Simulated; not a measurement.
# B2FH6P: the cost of one run

All numbers are computed with an electronic-structure code, driven from Python. Level of theory: PBE/aug-cc-pVDZ.

## (1) Starting point

Bond lengths: B1–P2 1.884 Å, P2–B3 1.894 Å, B3–F4 1.454 Å, B1–H5 1.181 Å, B1–H6 1.181 Å, P2–H7 1.408 Å, P2–H8 1.408 Å, B3–H9 1.191 Å, B3–H10 1.191 Å. Angles (14 of 15 angles, heavy atoms first): B1–P2–B3 109.7°, P2–B3–F4 109.4°, B1–P2–H7 109.4°, B1–P2–H8 109.4°, B3–P2–H7 109.4°, B3–P2–H8 109.4°, P2–B1–H5 120.1°, P2–B1–H6 119.9°, P2–B3–H9 109.5°, P2–B3–H10 109.5°, F4–B3–H9 109.5°, F4–B3–H10 109.5°, H7–P2–H8 109.5°, H5–B1–H6 120.0°.

The script holds or builds the structure itself.

## (2) The script

Input file b2fh6p.py:

```python
"""Vertical ionisation energy of B2FH6P."""

import dft as az

BASIS_SET = "aug-cc-pVDZ"
FUNCTIONAL = "pbe"


def energy_of(molecule, charge=0, unpaired=0):
    calc = (
        molecule.calculation()
        .basis(gaussian=BASIS_SET)
        .functional(FUNCTIONAL)
    )
    if charge:
        calc = calc.charge(charge)
    if unpaired:
        calc = calc.spin("collinear", total=unpaired)
    report = calc.run().report
    if report["published_state_doubts"]:
        print("  doubts:", report["published_state_doubts"])
    return report["free_energy_ev"]

GEOMETRY = """
B     1.63970    0.55920    0.29710
P     0.28240   -0.67220   -0.13830
B    -1.40230    0.19100   -0.08910
F    -2.44540   -0.76390   -0.42580
H     1.36440    1.68030    0.54670
H     2.76730    0.20920    0.32030
H     0.29400   -1.72890    0.79150
H     0.50980   -1.18120   -1.43070
H    -1.41360    1.08500   -0.87600
H    -1.59620    0.62150    1.00440
"""

mol = az.Crystal.molecule()
for line in GEOMETRY.strip().splitlines():
    symbol, *xyz = line.split()
    mol = mol.atom(symbol, [float(v) for v in xyz])

# total-energy differences at one geometry
parent = energy_of(mol, 0, 0)
cation = energy_of(mol, 1, 1)
print(f"E(N)   = {parent:.5f} eV")
print(f"E(N-1) = {cation:.5f} eV  (1 unpaired)")
print(f"vertical ionisation energy {cation - parent:.3f} eV")
```

## (3) What the engine is handed

The package turns the script's settings into the engine's input (first run):

```yaml
crystal:
  periodic: [false, false, false]
  atoms:
    - { symbol: B, position_ang: [1.6397, 0.5592, 0.2971] }
    - { symbol: P, position_ang: [0.2824, -0.6722, -0.1383] }
    - { symbol: B, position_ang: [-1.4023, 0.191, -0.0891] }
    - { symbol: F, position_ang: [-2.4454, -0.7639, -0.4258] }
    - { symbol: H, position_ang: [1.3644, 1.6803, 0.5467] }
    - { symbol: H, position_ang: [2.7673, 0.2092, 0.3203] }
    - { symbol: H, position_ang: [0.294, -1.7289, 0.7915] }
    - { symbol: H, position_ang: [0.5098, -1.1812, -1.4307] }
    - { symbol: H, position_ang: [-1.4136, 1.085, -0.876] }
    - { symbol: H, position_ang: [-1.5962, 0.6215, 1.0044] }
basis:
  gaussian:
    orbitals: aug-cc-pVDZ
hamiltonian:
  xc: pbe
```

## (4) Running it

The run is started by

```sh
> python b2fh6p.py
```

Q: Estimate wall time and peak memory on 1 thread of Intel Xeon Platinum 8259CL at 2.50GHz (Skylake/Cascade Lake), shared host.

About 60 s, with a peak of 0.48 GiB.
